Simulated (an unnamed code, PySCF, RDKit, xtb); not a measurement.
# CH2NaPSn: from the formula to a structure, part 2 of 2

Given the formula CH2NaPSn and nothing else, which arrangement of the atoms is the most stable in the gas at 298.15 K, and what are its properties?

xtb, the unnamed code and PySCF; isolated molecules. Earlier steps stand in the parts before.

## (11) c504a at CCSD(T)/def2-TZVP

Input file input.yaml:

```yaml
crystal:
  periodic: [false, false, false]
  atoms:
    - symbol: C
      position_ang: [-1.244764, 1.910814, -0.495834]
    - symbol: Na
      position_ang: [-0.670948, -0.421371, 0.294632]
    - symbol: P
      position_ang: [-0.413253, 3.545782, -0.636217]
    - symbol: Sn
      position_ang: [1.145482, 1.981937, 0.286042]
    - symbol: H
      position_ang: [-1.508229, 1.426464, -1.451040]
    - symbol: H
      position_ang: [-2.071717, 1.857695, 0.232028]
basis:
  gaussian:
    orbitals: def2-TZVP
total_charge: 0
correlation:
  method: ccsd_t
  frozen_orbitals: {Na: 1, H: 0, P: 5, C: 1, Sn: 4}
```

Launch:

```bash
dft run input.yaml --threads 2 --pin off --max-ram 4350MiB --events-out events.jsonl --progress --plain --runs-dir runs
```

Standard output, cut to the lines that bear on the results:

```text
Warning: RAYON_NUM_THREADS=2 ignored (pool sized by the plan → 2); use --threads N
Functional definition: HF
  name "HF"
[...]
1282 factors; integrals over basis functions are off by at most 1.1e-3 eV
[...]
mean field -20543.64608948 eV, -754.9650688051 hartree, gradient 1.7e-6 eV, S^2 0.000000; 4 other end points of the search recorded, 0 dependent functions left out; unrestricted orbitals would lower it
11 core orbitals not correlated: weight in the atoms' cores, before any rotation towards them, 1.000 or more for the frozen orbitals, at most 0.000 for the correlated occupied ones
reference -20543.64608948 eV, -754.9650688051 hartree; 17, 17 occupied and 134, 134 virtual orbitals, 1282 factors
second order -22.35612450 eV of doubles, -0.00000000 eV of singles
cycle   1  -21.67525934 eV  change    6.8e-1 eV  update   1.6e-1
[...]
cycle  13  -22.45756614 eV  change   -9.9e-6 eV  update   1.2e-5
perturbative correction -1.05686692 eV, -0.0388391429 hartree
Total energy: -20567.16052255 eV, -755.8292082815 hartree
```

Run time: 72 s. Hardware: 2 threads of Arm Neoverse V2, shared host; peak memory 1.5 GiB.

The reference is strongly spin-contaminated for c112t (⟨S²⟩ 2.38), so the correlated energies there are unreliable.

For c504a the log finds that unrestricted Hartree-Fock orbitals lie lower, a sign to watch the closed-shell reference there.

## (12) The ranking

Energies in kcal/mol from c349a; G adds the thermal terms to the CCSD(T)/def2-TZVP energy.

| label | SMILES | spin | B3LYP-D3(BJ)/def2-SVP | HF/def2-TZVP | MP2/def2-TZVP | CCSD(T)/def2-TZVP | G | share at equilibrium | T1 |
| --- | --- | --- | --- | --- | --- | --- | --- | --- | --- |
| c349a | [Na]1[CH2]2[Sn][P]12 ‡ | singlet | 0.0 | 0.0 | 0.0 | 0.0 | 0.0 | 99.2 % | 0.022 |
| c504a | [CH2]1[Na][Sn][P]1 ‡ | singlet | 2.0 | 8.0 | 1.1 | 2.4 | 2.8 | 0.8 % | 0.021 |
| c112t | [CH2][P]1[Na][Sn]1 ‡ | triplet | 9.9 | -14.4 | 28.0 | 15.0 | 13.4 | < 0.1 % | 0.036 |

‡ marks the bonded skeleton alone, with all bonds drawn single: no Lewis structure was assigned that passes a check against the bond lengths.

Lowest found: c349a, `[Na]1[CH2]2[Sn][P]12` ‡, a singlet of point group Cs. Angles: C1–Na2–P3 44.7°, Na2–C1–P3 69.4°, C1–P3–Na2 65.9°, C1–P3–Sn4 63.1°, Na2–P3–Sn4 129.0°, Na2–C1–H5 89.3°, Na2–C1–H6 89.3°, P3–C1–H5 120.9°, P3–C1–H6 120.9°, H5–C1–H6 112.9°.

```xyz
6

C     0.5510    0.3128    0.2637
Na   -1.3408   -1.3339   -0.0086
P    -0.4357    0.6710   -1.3713
Sn    1.4281    2.1165   -0.8840
H     0.1417    0.5995    1.2454
H     1.2586   -0.5293    0.3242
```

‡ marks the bonded skeleton alone, with all bonds drawn single: no Lewis structure was assigned that passes a check against the bond lengths.

## (13) Density, orbitals and dipole (PBE0/def2-TZVPD)

Input file input.yaml:

```yaml
crystal:
  periodic: [false, false, false]
  atoms:
    - symbol: C
      position_ang: [0.550965, 0.312828, 0.263684]
    - symbol: Na
      position_ang: [-1.340848, -1.333916, -0.008647]
    - symbol: P
      position_ang: [-0.435677, 0.671022, -1.371281]
    - symbol: Sn
      position_ang: [1.428056, 2.116543, -0.884026]
    - symbol: H
      position_ang: [0.141727, 0.599454, 1.245437]
    - symbol: H
      position_ang: [1.258577, -0.529254, 0.324200]
basis:
  gaussian: {orbitals: def2-TZVPD}
hamiltonian: {xc: pbe0}
output: {forces: true, orbitals: {seedname: orbitals}}
```

Launch:

```bash
dft run input.yaml --threads 2 --pin off --max-ram 4350MiB --events-out events.jsonl --progress --plain --runs-dir runs
```

Standard output, cut to the lines that bear on the results:

```text
Warning: RAYON_NUM_THREADS=2 ignored (pool sized by the plan → 2); use --threads N
Functional definition: PBE0
  name "PBE0"
[...]
1386 factors; their error is unknown
[...]
mean field -20599.28191000 eV, -757.0096474978 hartree, gradient 1.6e-5 eV, S^2 0.000000; 0 other end points of the search recorded, 0 dependent functions left out
[...]
reference -20599.28195686 eV, -757.0096492198 hartree; 28, 28 occupied and 161, 161 virtual orbitals, 1386 factors
[...]
Atom 1 at    -1.340848    -1.333916    -0.008647 Å, force     0.024535     0.030929    -0.008416 eV/Å
Atom 2 at    -0.435677     0.671022    -1.371281 Å, force     0.573257     0.204767     0.443366 eV/Å
Atom 3 at     1.428056     2.116543    -0.884026 Å, force    -0.528626    -0.588915     0.082056 eV/Å
Atom 4 at     0.141727     0.599454     1.245437 Å, force     0.092864    -0.074034    -0.305406 eV/Å
Atom 5 at     1.258577    -0.529254     0.324200 Å, force    -0.219163     0.239387    -0.049114 eV/Å
Dipole moment:    -0.727555    -1.315909     0.732520 e Å
```

It took 6.6 s on 2 threads of Arm Neoverse V2, shared host.

## (14) Frequencies after a tight-binding relaxation (GFN2-xTB)

Input file start.xyz:

```xyz
6
c349a
C      0.550965     0.312828     0.263684
Na    -1.340848    -1.333916    -0.008647
P     -0.435677     0.671022    -1.371281
Sn     1.428056     2.116543    -0.884026
H      0.141727     0.599454     1.245437
H      1.258577    -0.529254     0.324200
```

Launch:

```bash
xtb start.xyz --gfn 2 --ohess tight
```

Standard output, cut to the lines that bear on the results:

```text
[...]
         ::                     SUMMARY                     ::
         :::::::::::::::::::::::::::::::::::::::::::::::::::::
         :: total energy              -7.987222952625 Eh    ::
         :: gradient norm              0.000149955561 Eh/a0 ::
         :: HOMO-LUMO gap              0.746227488815 eV    ::
         ::.................................................::
         :: SCC energy                -8.046317611979 Eh    ::
         :: -> isotropic ES            0.055210016836 Eh    ::
         :: -> anisotropic ES          0.000613342097 Eh    ::
         :: -> anisotropic XC          0.003305152657 Eh    ::
         :: -> dispersion             -0.004525203651 Eh    ::
         :: repulsion energy           0.059094659354 Eh    ::
         :: add. restraining           0.000000000000 Eh    ::
         :: total charge               0.000000000000 e     ::
         :::::::::::::::::::::::::::::::::::::::::::::::::::::
[...]
          | TOTAL ENERGY               -7.987222952602 Eh   |
          | TOTAL ENTHALPY             -7.953859752595 Eh   |
          | TOTAL FREE ENERGY          -7.993336337061 Eh   |
          | GRADIENT NORM               0.000149933379 Eh/α |
[...]
```

## (15) Electronic excitations (TD-B3LYP/def2-SVPD)

An in-house driver calls PySCF's response routines at TD-B3LYP/def2-SVPD; it has no typed input.

Standard output:

```text
coarse grid: 30680 points
cycle   1  E = -753.9756517749  dE = -1.958e+01  |g| = 3.082e+00  |ddm| = 9.951e+00
cycle   2  E = -691.8388110946  dE =  6.214e+01  |g| = 7.797e+00  |ddm| = 3.581e+01
cycle   3  E = -756.5677291652  dE = -6.473e+01  |g| = 1.399e+00  |ddm| = 3.506e+01
cycle   4  E = -755.9407985811  dE =  6.269e-01  |g| = 1.548e+00  |ddm| = 2.924e+00
cycle   5  E = -757.0889428717  dE = -1.148e+00  |g| = 4.803e-01  |ddm| = 1.842e+00
cycle   6  E = -757.1328825303  dE = -4.394e-02  |g| = 2.894e-01  |ddm| = 1.021e+00
cycle   7  E = -757.1570565914  dE = -2.417e-02  |g| = 1.266e-01  |ddm| = 4.493e-01
cycle   8  E = -757.1621018234  dE = -5.045e-03  |g| = 2.640e-02  |ddm| = 1.752e-01
cycle   9  E = -757.1623708650  dE = -2.690e-04  |g| = 4.756e-03  |ddm| = 4.212e-02
cycle  10  E = -757.1623790703  dE = -8.205e-06  |g| = 1.569e-03  |ddm| = 1.160e-02
final grid: 59240 points
cycle  11  E = -757.1623757873  dE =  5.794e-06  |g| = 3.817e-03  |ddm| = 8.774e-03
cycle  12  E = -757.1623288573  dE =  4.693e-05  |g| = 1.070e-02  |ddm| = 2.115e-02
cycle  13  E = -757.1623827994  dE = -5.394e-05  |g| = 4.863e-04  |ddm| = 1.560e-02
cycle  14  E = -757.1623828863  dE = -8.693e-08  |g| = 8.211e-05  |ddm| = 8.272e-04
cycle  15  E = -757.1623828885  dE = -2.195e-09  |g| = 3.446e-05  |ddm| = 1.379e-04
cycle  16  E = -757.1623828890  dE = -4.168e-10  |g| = 8.906e-06  |ddm| = 5.506e-05
converged SCF energy = -757.1623828890

Static polarisability (au): isotropic 120.892, principal 81.153 96.679 184.844

Singlet excitations
state   eV       nm        f      main configurations
  1   1.7314    716.1   0.00220   H->L 1.00
  2   1.9768    627.2   0.01084   H-1->L 0.99
  3   2.3292    532.3   0.00002   H-1->L+1 0.99
  4   2.6597    466.2   0.01608   H->L+1 0.88
  5   3.2602    380.3   0.00205   H->L+2 0.97
  6   3.2768    378.4   0.07470   H-2->L 0.87, H-1->L+2 0.11
  7   3.6495    339.7   0.00784   H-2->L+1 0.98
  8   3.6625    338.5   0.02239   H->L+3 0.96

Triplet excitations (Tamm-Dancoff, eV): 1.5408 1.7031 1.9008
```

The roots found:

| excited state | energy (eV) | strength |
| --- | --- | --- |
| 1 | 1.731 | 0.0022 |
| 2 | 1.977 | 0.0108 |
| 3 | 2.329 | 0.0000 |
| 4 | 2.660 | 0.0161 |
| 5 | 3.260 | 0.0021 |
| 6 | 3.277 | 0.0747 |
| 7 | 3.650 | 0.0078 |
| 8 | 3.663 | 0.0224 |

## (16) The cation at the same geometry (PBE0/def2-TZVPD)

Input file input.yaml:

```yaml
crystal:
  periodic: [false, false, false]
  atoms:
    - {symbol: C, position_ang: [0.550965, 0.312828, 0.263684]}
    - {symbol: Na, position_ang: [-1.340848, -1.333916, -0.008647]}
    - {symbol: P, position_ang: [-0.435677, 0.671022, -1.371281]}
    - {symbol: Sn, position_ang: [1.428056, 2.116543, -0.884026]}
    - {symbol: H, position_ang: [0.141727, 0.599454, 1.245437]}
    - {symbol: H, position_ang: [1.258577, -0.529254, 0.324200]}
basis:
  gaussian: {orbitals: def2-TZVPD}
total_charge: 1
magnetization: {spin_polarized: true, initial_magnetization: 1}
hamiltonian: {xc: pbe0}
```

Launch:

```bash
dft run input.yaml --threads 2 --pin off --max-ram 4350MiB --events-out events.jsonl --progress --plain --runs-dir runs
```

Standard output, cut to the lines that bear on the results:

```text
Warning: RAYON_NUM_THREADS=2 ignored (pool sized by the plan → 2); use --threads N
Functional definition: PBE0
  name "PBE0"
[...]
1386 factors; their error is unknown
[...]
mean field -20593.00975458 eV, -756.7791500375 hartree, gradient 1.2e-5 eV, S^2 0.756519; 4 other end points of the search recorded, 0 dependent functions left out
reference -20593.00979413 eV, -756.7791514910 hartree; 28, 27 occupied and 161, 162 virtual orbitals, 1386 factors
Total energy: -20593.00979413 eV, -756.7791514910 hartree
```

It took 21 s on 2 threads of Arm Neoverse V2, shared host; peak memory 0.73 GiB.

Difference from the parent: 6.27 eV.

## (17) The anion at the same geometry (PBE0/def2-TZVPD)

Input file input.yaml:

```yaml
crystal:
  periodic: [false, false, false]
  atoms:
    - symbol: C
      position_ang: [0.550965, 0.312828, 0.263684]
    - symbol: Na
      position_ang: [-1.340848, -1.333916, -0.008647]
    - symbol: P
      position_ang: [-0.435677, 0.671022, -1.371281]
    - symbol: Sn
      position_ang: [1.428056, 2.116543, -0.884026]
    - symbol: H
      position_ang: [0.141727, 0.599454, 1.245437]
    - symbol: H
      position_ang: [1.258577, -0.529254, 0.324200]
basis:
  gaussian:
    orbitals: def2-TZVPD
total_charge: -1
magnetization:
  spin_polarized: true
  initial_magnetization: 1
hamiltonian:
  xc: {name: PBE0}
scf:
  lower_state_search: "off"
```

Launch:

```bash
dft run input.yaml --threads 2 --pin off --max-ram 4350MiB --events-out events.jsonl --progress --plain --runs-dir runs
```

Standard output, cut to the lines that bear on the results:

```text
Warning: RAYON_NUM_THREADS=2 ignored (pool sized by the plan → 2); use --threads N
Functional definition: PBE0
  name "PBE0"
[...]
1386 factors; their error is unknown
[...]
mean field -20600.10911214 eV, -757.0400466156 hartree, gradient 4.0e-6 eV, S^2 0.750235; 0 other end points of the search recorded, 0 dependent functions left out
reference -20600.10917148 eV, -757.0400487963 hartree; 29, 28 occupied and 160, 161 virtual orbitals, 1386 factors
Total energy: -20600.10917148 eV, -757.0400487963 hartree
Checks for a lower state left out: stability, starts, cluster_reference, orbital_swaps, neighbouring_geometries, increment
```

Run time: 6.9 s. Hardware: 2 threads of Arm Neoverse V2, shared host; peak memory 0.61 GiB.

Parent less the species with the added electron: 0.83 eV.

## (18) The triplet at the same geometry (PBE0/def2-TZVPD)

Input file input.yaml:

```yaml
crystal:
  periodic: [false, false, false]
  atoms:
    - {symbol: C, position_ang: [0.550965, 0.312828, 0.263684]}
    - {symbol: Na, position_ang: [-1.340848, -1.333916, -0.008647]}
    - {symbol: P, position_ang: [-0.435677, 0.671022, -1.371281]}
    - {symbol: Sn, position_ang: [1.428056, 2.116543, -0.884026]}
    - {symbol: H, position_ang: [0.141727, 0.599454, 1.245437]}
    - {symbol: H, position_ang: [1.258577, -0.529254, 0.324200]}
basis:
  gaussian: {orbitals: def2-TZVPD}
hamiltonian: {xc: {name: PBE0}}
magnetization: {spin_polarized: true, initial_magnetization: 2}
```

Launch:

```bash
dft run input.yaml --threads 2 --pin off --max-ram 4350MiB --events-out events.jsonl --progress --plain --runs-dir runs
```

Standard output, cut to the lines that bear on the results:

```text
Warning: RAYON_NUM_THREADS=2 ignored (pool sized by the plan → 2); use --threads N
Functional definition: PBE0
  name "PBE0"
[...]
1386 factors; their error is unknown
[...]
mean field -20597.79566820 eV, -756.9550291190 hartree, gradient 1.8e-5 eV, S^2 2.012303; 5 other end points of the search recorded, 0 dependent functions left out
reference -20597.79571245 eV, -756.9550307451 hartree; 29, 27 occupied and 160, 162 virtual orbitals, 1386 factors
Total energy: -20597.79571245 eV, -756.9550307451 hartree
```

Wall time 20 s (2 threads of Arm Neoverse V2, shared host); peak memory 0.72 GiB.

It lies 1.49 eV above the singlet.

## (19) Stability of the closed-shell solution (PBE0/def2-SVP)

Input file calc.py:

```python
from pyscf import gto, dft

molecule = gto.Mole()
molecule.atom = '''
C        0.550965       0.312828       0.263684
Na      -1.340848      -1.333916      -0.008647
P       -0.435677       0.671022      -1.371281
Sn       1.428056       2.116543      -0.884026
H        0.141727       0.599454       1.245437
H        1.258577      -0.529254       0.324200
'''
molecule.max_memory = 3100
molecule.verbose = 3
molecule.basis = 'def2-svp'
molecule.ecp = {'Sn': 'def2-svp'}
molecule.build()

calc0 = dft.RKS(molecule)
calc0.xc = 'pbe0'
calc0 = calc0.density_fit(auxbasis='def2-universal-jkfit')
calc0.max_cycle = 100
calc0.grids.level = 3
calc0.kernel()
if not calc0.converged:
    calc0 = calc0.newton().run(calc0.mo_coeff, calc0.mo_occ)

etot = calc0.e_tot
print('Final energy', etot)
mo_i, mo_e, stable_i, stable_e = calc0.stability(internal=True, external=True, return_status=True)
print('stable: internal', stable_i, 'external', stable_e)
```

Launch:

```bash
OMP_NUM_THREADS=2 python calc.py
```

Standard output:

```text
converged SCF energy = -756.782113017484
Final energy -756.7821130174839
<class 'pyscf.df.df_jk.DFRKS'> wavefunction is stable in the internal stability analysis
<class 'pyscf.df.df_jk.DFRKS'> wavefunction is stable in the real -> complex stability analysis
<class 'pyscf.df.df_jk.DFRKS'> wavefunction is stable in the RHF/RKS -> UHF/UKS stability analysis
stable: internal True external True
```

## (20) Summary of results

This closing draws on all 2 parts.

| quantity | value |
| --- | --- |
| lowest structure found | [Na]1[CH2]2[Sn][P]12 ‡, singlet, Cs |
| next finalist | [CH2]1[Na][Sn][P]1 ‡, singlet, 2.8 kcal/mol higher in G |
| share at equilibrium, among the finalists | 99.2 % |
| funnel | 139 starts, 65 minima at GFN2-xTB, 19 screening runs, 2 rescued, 6 relaxed, 3 ranked |
| harmonic wavenumbers, lowest and highest (B3LYP-D3(BJ)/def2-SVP) | 30 and 3109 cm⁻¹ |
| rotational constants, same geometry | 0.3552, 0.0363, 0.03316 cm⁻¹ |
| dipole moment (PBE0/def2-TZVPD) | 8.03 D |
| HOMO energy (PBE0/def2-TZVPD) | -4.65 eV |
| LUMO energy (PBE0/def2-TZVPD) | -1.69 eV |
| HOMO–LUMO gap (PBE0/def2-TZVPD) | 2.96 eV |
| lowest excitation (TD-B3LYP/def2-SVPD) | 1.73 eV (f = 0.002) |
| strongest of the states computed, same level | 3.28 eV (f = 0.075) |
| lowest triplet excitation, same level, Tamm-Dancoff | 1.54 eV |
| vertical ionisation energy | 6.27 eV |
| vertical electron affinity | 0.83 eV |
| vertical triplet less singlet | +1.49 eV |

The lowest structure found is `[Na]1[CH2]2[Sn][P]12` ‡. B3LYP-D3(BJ)/def2-SVP and MP2/def2-TZVP already put its bonding pattern lowest among the structures in one piece; HF/def2-TZVP favours the triplet [CH2][P]1[Na][Sn]1 ‡. A large T1 diagnostic among the finalists warns that one reference determinant may not suffice. It concerns: the winner; the finalist [CH2]1[Na][Sn][P]1 ‡ (singlet). Spin-orbit coupling, which matters for elements this heavy, is left out. 3 minima inside the window were never screened. Lowest found is not proven lowest: the search is finite, and each finalist counts with one conformer. Patterns outside the rules of the enumeration were met only by chance. Bonds to the alkali or alkaline-earth atom are largely ionic, and its place along soft bends is ill-defined.

‡ marks the bonded skeleton alone, with all bonds drawn single: no Lewis structure was assigned that passes a check against the bond lengths.
